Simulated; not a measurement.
# NbAu: one candidate structure, part 2 of 2

Aim: relax NbAu from this start, CoSn type (P6/mmm, No. 191), and see where it ends.

DFT PBE, scalar-relativistic, plane waves, PAW.

## Step 4: The relaxation

input.yaml reads:

```yaml
crystal:
  lattice:
    - [5.5804632903, 0.0, 0.0]
    - [-2.7902316452, 4.8328229743, 0.0]
    - [0.0, 0.0, 4.8065433472]
  atoms:
    - { symbol: Nb, position: [0.5, 0.0, 0.0] }
    - { symbol: Nb, position: [0.5, 0.5, 0.0] }
    - { symbol: Nb, position: [0.0, 0.5, 0.0] }
    - { symbol: Au, position: [0.0, 0.0, 0.0] }
    - { symbol: Au, position: [0.3333333333, 0.6666666667, 0.5] }
    - { symbol: Au, position: [0.6666666667, 0.3333333333, 0.5] }
basis:
  ecutwfc: 420
kpoints:
  mp_grid: { grid: [12, 12, 8] }
hamiltonian:
  xc: pbe
scf:
  occupations: { method: gaussian, width: 0.1 }
output:
  forces: true
  stress: true
  eigenvalues: true
  write_density: true
  write_potential: true
  elf: true
  volumetric_format: npy
relax:
  adjacent_minimum: "off"
  f_tol: 0.01
  max_steps: 80
  cell: { stress_tol: 0.05 }
```

Command:

```bash
> dft run input.yaml --threads 1 --pin off --max-ram 2560MiB --backend cpu --events-out ev --progress --plain --runs-dir out
```

Log, cut to the lines that bear on the results:

```text
Warning: RAYON_NUM_THREADS=1 ignored (pool sized by the plan → 1); use --threads N
[...]
Pseudopotentials: kind: paw
Pseudopotential: Nb, paw, valence charge 13, recommended cutoff 420 eV (normal), Nb.paw
Pseudopotential: Au, paw, valence charge 19, recommended cutoff 420 eV (normal), Au.paw
Functional definition: PBE
[...]
Crystal: 6 atoms, lattice volume = 129.630 Å³
Basis set: ecut = 420 eV, 2573 PW (Γ), exchange–correlation on 80×80×72 points (8 copies of the dense FFT grid, shifted against one another)
Bands: 58, of which v1, the nominal top of the filled ones, is band 48 counted from 1 (47 counted from 0)
Symmetry: 24 space group operations
Space group: P6/mmm (ITA 191), of the structure as read, at distance tolerance 5.1e-5 Å
k-points: 95 of 1152
[...]
SCF iter   1: F=—  HF=-53103.019201 eV  |F-HF|=—  |Δ(HF+E_count)|=         —  Δρ=7.01e-3  dr2=5.42e-2  ethr=1.77e-3  ⟨swp⟩=5.8  Hψ=18782  notcnv=0
[...]
  P = ⅓ Tr σ = -0.0189 GPa (-0.189 kbar)
--- Band table (eV; the first three rows and the last of 95) ---
[...]
--- Relaxed structure (3 steps of the walk, 3 accepted, 1 SCFs on fresh bases) ---
  F+E_penalty+E_count = -53103.01111824 eV   max|allowed force component| = 6.245e-17 eV/Å   (the final SCF, on the basis selected at the relaxed cell)
  cell:  # Å, volume = 129.6027 Å³
    - [5.582893846702988, 2.888007242690689e-11, -1.769680341072404e-34]
    - [-2.791446923376505, 4.834927897862173, 1.497875423324043e-34]
    - [-1.5242543186052305e-34, 6.097017274420922e-35, 4.8013636053281115]
  atoms:
    - { symbol: Nb, position: [0.5, 2.3239546996111756e-70, 0.0] }
    - { symbol: Nb, position: [0.5000000000000001, 0.5000000000000001, 1.6704779438076223e-51] }
    - { symbol: Nb, position: [3.275211347224695e-70, 0.5, -2.6727647100921956e-51] }
    - { symbol: Au, position: [-1.3565649811857387e-35, 8.579042120804336e-36, 0.0] }
    - { symbol: Au, position: [0.33333333333333337, 0.6666666666666669, 0.5] }
    - { symbol: Au, position: [0.6666666666666667, 0.33333333333333337, 0.5] }
```

Run time: 2.3 min. Hardware: 1 thread of Intel Xeon Platinum 8488C (Sapphire Rapids), shared host; peak memory 0.78 GiB.

Relaxation path:

```
step  E - E(step 1) (eV/cell)  largest force component (eV/Å)  pressure (GPa)  volume (Å³)
   1                   0.0000                          0.0000           -0.03       129.63
   2                  -0.0001                          0.0000            0.06       129.51
   3                  -0.0001                          0.0000           -0.02       129.60
   4                  -0.0001                          0.0000           -0.02       129.60
```

Step 1 is the start. Step 4 repeats the geometry before it on a plane-wave basis chosen anew for that cell, so its energy need not be comparable with the rows above.

|  | before | after | change |
| --- | --- | --- | --- |
| a (Å) | 5.580 | 5.583 | 0.0 % |
| b (Å) | 5.580 | 5.583 | 0.0 % |
| c (Å) | 4.807 | 4.801 | -0.1 % |
| volume (Å³/atom) | 21.60 | 21.60 | 0.0 % |
| shortest distance (Å) | 2.790 | 2.791 | 0.0 % |
| space group (0.01 Å) | P6/mmm | P6/mmm | same |

Forces and stress were held to the start's 24 operations: a distortion of lower symmetry was not tested.

Density in a lattice plane of the grid's cell (edges 5.58 and 5.58 Å, at 0.000 of the third edge), which holds Nb and Au.

Ten even steps from ' ' (0.29 e/Å³) to '@' (15.10 e/Å³):
```
##++::..          ::------::..          ..--++##
==::              ..::::::..            ..::====
..                ......                  ..::..
                                                
                                                
                                                
  ......                  ....                  
::::::..              ..::::::..              ..
------::            ..::------::            ..::
::--::..          ..::--::--::..          ..::--
--::..            ::------::..            ::----
::..              ..::::::..              ..::::
                    ....                  ......
                                                
                                                
                                                
....::..                  ......                
======::..            ..::::::..              ::
####++--..          ..::------::          ..::++
@@%%++::          ..::--::--::..          ::++%%
```
Columns run along the first of these edges and rows up along the second, over one cell in 24 and 20 even steps from the bottom left corner. Atoms in the plane (fractional): Nb at (0.50, 1.00), Nb at (0.50, 0.50), Nb at (1.00, 0.50), Au at (1.00, 0.00).

ELF in the same plane.

Values, 12 rows by 12 columns:
```
0.61 0.44 0.34 0.23 0.61 0.72 0.70 0.61 0.26 0.33 0.44 0.60
0.38 0.34 0.38 0.28 0.44 0.55 0.45 0.31 0.38 0.33 0.38 0.44
0.30 0.23 0.28 0.29 0.25 0.25 0.30 0.28 0.23 0.30 0.33 0.33
0.39 0.61 0.44 0.25 0.37 0.27 0.45 0.61 0.38 0.23 0.38 0.26
0.70 0.72 0.55 0.25 0.27 0.55 0.70 0.73 0.61 0.28 0.31 0.61
0.06 0.70 0.45 0.30 0.45 0.70 0.06 0.70 0.45 0.30 0.45 0.70
0.70 0.61 0.31 0.28 0.61 0.73 0.70 0.55 0.27 0.25 0.55 0.72
0.39 0.26 0.38 0.23 0.38 0.61 0.45 0.27 0.37 0.25 0.44 0.61
0.30 0.33 0.33 0.30 0.23 0.28 0.30 0.25 0.25 0.29 0.28 0.23
0.38 0.44 0.38 0.33 0.38 0.31 0.45 0.55 0.44 0.28 0.38 0.34
0.61 0.60 0.44 0.33 0.26 0.61 0.70 0.72 0.61 0.23 0.34 0.44
0.80 0.61 0.38 0.30 0.39 0.70 0.06 0.70 0.39 0.30 0.38 0.61
```
Columns run along the first of these edges and rows up along the second, over one cell in 12 and 12 even steps from the bottom left corner. Atoms in the plane (fractional): Nb at (0.50, 1.00), Nb at (0.50, 0.50), Nb at (1.00, 0.50), Au at (1.00, 0.00).

Both are smooth fields of the valence electrons: close to the nuclei they are not physical.

## Step 5: Changing settings: mp_grid.grid [4, 4, 3]

Changes to input.yaml since step 4:

```diff
@@ -15,3 +15,3 @@
 kpoints:
-  mp_grid: { grid: [12, 12, 8] }
+  mp_grid: { grid: [4, 4, 3] }
 hamiltonian:
@@ -22,8 +22,4 @@
   forces: true
+  eigenvalues: true
   stress: true
-  eigenvalues: true
-  write_density: true
-  write_potential: true
-  elf: true
-  volumetric_format: npy
 relax:
```

Command:

```bash
> dft run input.yaml --threads 1 --pin off --max-ram 2560MiB --backend cpu --events-out ev --progress --plain --runs-dir out
```

Log, cut to the lines that bear on the results:

```text
Warning: RAYON_NUM_THREADS=1 ignored (pool sized by the plan → 1); use --threads N
[...]
[... 4 set-up lines as earlier in the session ...]
[...]
Crystal: 6 atoms, lattice volume = 129.630 Å³
Basis set: ecut = 420 eV, 2573 PW (Γ), exchange–correlation on 80×80×72 points (8 copies of the dense FFT grid, shifted against one another)
Bands: 58, of which v1, the nominal top of the filled ones, is band 48 counted from 1 (47 counted from 0)
[... 2 set-up lines as earlier in the session ...]
k-points: 8 of 48
[...]
SCF iter   1: F=—  HF=-53102.973367 eV  |F-HF|=—  |Δ(HF+E_count)|=         —  Δρ=7.19e-3  dr2=5.80e-2  ethr=1.77e-3  ⟨swp⟩=6.0  Hψ=1578  notcnv=0
[...]
  P = ⅓ Tr σ = -0.0308 GPa (-0.308 kbar)
--- Band table (eV; the first three rows and the last of 8) ---
[...]
--- Relaxed structure (3 steps of the walk, 3 accepted, 1 SCFs on fresh bases) ---
  F+E_penalty+E_count = -53102.96337986 eV   max|allowed force component| = 5.551e-17 eV/Å   (the final SCF, on the basis selected at the relaxed cell)
  cell:  # Å, volume = 129.5158 Å³
    - [5.571438300371478, 2.8820813652281742e-11, 2.919972562775051e-34]
    - [-2.785719150210698, 4.825007103724884, -1.5366156879980957e-34]
    - [2.5150196256986305e-34, -7.621271593026153e-36, 4.8178972930053]
  atoms:
    - { symbol: Nb, position: [0.49999999999999994, -4.0389678347315804e-28, 0.0] }
    - { symbol: Nb, position: [0.4999999999999999, 0.5000000000000001, 0.0] }
    - { symbol: Nb, position: [7.072718077672434e-70, 0.49999999999999994, 2.6727647100921956e-51] }
    - { symbol: Au, position: [7.918793845163691e-35, -3.43161684833662e-35, 0.0] }
    - { symbol: Au, position: [0.33333333333333326, 0.6666666666666666, 0.5] }
    - { symbol: Au, position: [0.6666666666666666, 0.3333333333333333, 0.5] }
```

It took 14 s on 1 thread of Intel Xeon Platinum 8488C (Sapphire Rapids), shared host; peak memory 0.44 GiB.

```csv
run,ending,energy change,pressure (GPa),gap (eV),force (eV/Å),cycles,time
step 4,converged,0,0.0,0.00,0.00,-,2.3 min
variant,converged,+8.0 meV/atom,0.0,0.00,0.00,-,14 s
```

Changing the k-point mesh moves the energy by +8.0 meV/atom, and the final volume goes from 129.60 to 129.52 Å³. Sampling errors of the energy have no fixed sign. The variant is not converged in its settings.

## Step 6: Results

What follows sums up all 2 parts. Changes of volume or cell count from the first structure of part 1.

Formation energies count from the elements, computed with the same settings in runs not shown here.

| quantity | value |
| --- | --- |
| cell | a = 5.583 Å, b = 5.583 Å, c = 4.801 Å, α = 90.00°, β = 90.00°, γ = 120.00° |
| space group | P6/mmm (No. 191) |
| volume | 21.60 Å³/atom |
| gap on the mesh | none (metal) |
| formation energy from the elements | +0.306 eV/atom |

**Reading.** The space group stayed P6/mmm, and from the first guess the volume went from 16.36 to 21.60 Å³/atom. The formation energy of +0.31 eV/atom is positive, so the elements lie lower than this structure; another structure of the compound can lie lower. The runs treat Au without spin-orbit coupling.
